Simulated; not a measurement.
# AgB: what a guessed cell relaxes into

The task: take a trial cell of AgB to zero force and stress.

Method: DFT PBE, scalar-relativistic, plane waves, PAW.

**1. Starting point**

It takes space group P4/mmm (No. 123, tetragonal). Conventional cell: a = 3.655 Å, b = 3.655 Å, c = 14.000 Å, α = 90.00°, β = 90.00°, γ = 90.00°. Ag (site symmetry 4/mmm) has 4 B at 2.58 Å as nearest neighbours. B (site symmetry 4/mmm) is surrounded by 4 Ag at 2.58 Å.

Structure file:

```
Ag B
1.0
     3.65523    0.00000    0.00000
     0.00000    3.65523    0.00000
     0.00000    0.00000   14.00000
Ag B
1 1
Direct
  0.00000 0.00000 0.50000
  0.50000 0.50000 0.50000
```

A structure generator made this guess: random sheet by layer group and Wyckoff sites. Lengths come from tabulated atomic sizes and are only a guess.

It is a sheet, periodic along a and b, with vacuum along c; volumes and pressures of the box carry no meaning, and space groups named for it are those of the box.

**2. A first look at the guess**

File input.yaml:

```yaml
crystal:
  lattice:
    - [3.655233, 0.0, 0.0]
    - [0.0, 3.655233, 0.0]
    - [0.0, 0.0, 14.0]
  atoms:
    - { symbol: Ag, position: [0.0, 0.0, 0.5] }
    - { symbol: B, position: [0.5, 0.5, 0.5] }
  periodic: [true, true, false]
basis:
  ecutwfc: 420
kpoints:
  mp_grid: { grid: [6, 6, 1] }
hamiltonian:
  xc: pbe
scf:
  occupations: { method: gaussian, width: 0.1 }
  lower_state_search: "off"
output:
  forces: true
  stress: true
  eigenvalues: true
```

Started as:

```bash
dft run input.yaml --threads 1 --pin off --max-ram 2048MiB --backend cpu --events-out ev --progress --plain --runs-dir out
```

Standard output, cut to the lines that bear on the results:

```text
Warning: crystal.periodic: the lattice vector that does not repeat stood 0.000° off the slab's normal, 14.000 Å along it as the deck builds it. The run solves the slab on a vector along the normal, 23.800 Å long, with every atom where it was (on the deck's vector they left 14.00 Å outside [...]
Warning: RAYON_NUM_THREADS=1 ignored (pool sized by the plan → 1); use --threads N
[...]
Pseudopotentials: kind: paw
Pseudopotential: Ag, paw, valence charge 19, recommended cutoff 420 eV (normal), Ag.paw
Pseudopotential: B, paw, valence charge 3, recommended cutoff 420 eV (normal), B.paw
Functional definition: PBE
[...]
Crystal: 2 atoms, lattice volume = 317.985 Å³
Basis set: ecut = 420 eV, 6223 PW (Γ), exchange–correlation on 50×50×320 points (8 copies of the dense FFT grid, shifted against one another)
[...]
SCF iter   6: F=-7742.186735 eV  HF=-7742.186735 eV  |F-HF|=2.25e-8  |Δ(HF+E_count)|=   1.32e-6  Δρ=3.36e-6  dr2=4.80e-8  ethr=4.55e-10  ⟨swp⟩=11.6  Hψ=928  notcnv=0
[...]
SCF converged after 6 iterations
Free energy (F): -7742.186735 eV
[...]
E sigma→0 (E₀):  -7742.183370 eV
Entropy (-TS):   -0.006730 eV (-3.365 meV/atom)
Fermi energy:    -4.569092 eV
[...]
--- Forces (eV/Å), atoms counted from 1 ---
  atom   1  Ag    -0.00000000     0.00000000     0.00000000
  atom   2  B      0.00000000    -0.00000000     0.00000000
[...]
--- 2D stress c σ (N/m, compression-positive) ---
       -6.932643       0.000000       0.000000
        0.000000      -6.932643       0.000000
        0.000000       0.000000       0.000000
  P = ½ c Tr σ = -6.9326 N/m
--- Band table (eV; the first three rows and the last of 10) ---
  k-point 0: bands = ["-96.2959", "-59.7974", "-59.7974", "-59.6874", "-11.9094", "-8.9513", "-8.5389", "-8.3391", "-8.3391", "-8.1516", "-5.0751", "-3.3139", "-3.3139", "-0.9455", "-0.2612"]
[...]
```

It took 3.7 s on 1 thread of Arm Neoverse V1, shared host; peak memory 0.42 GiB.

The probe gives largest force 0.00 eV/Å, gap on this mesh none (metal). A guess like this is first relaxed loosely on the coarse mesh.

(Part 1 of 4 ends here.)
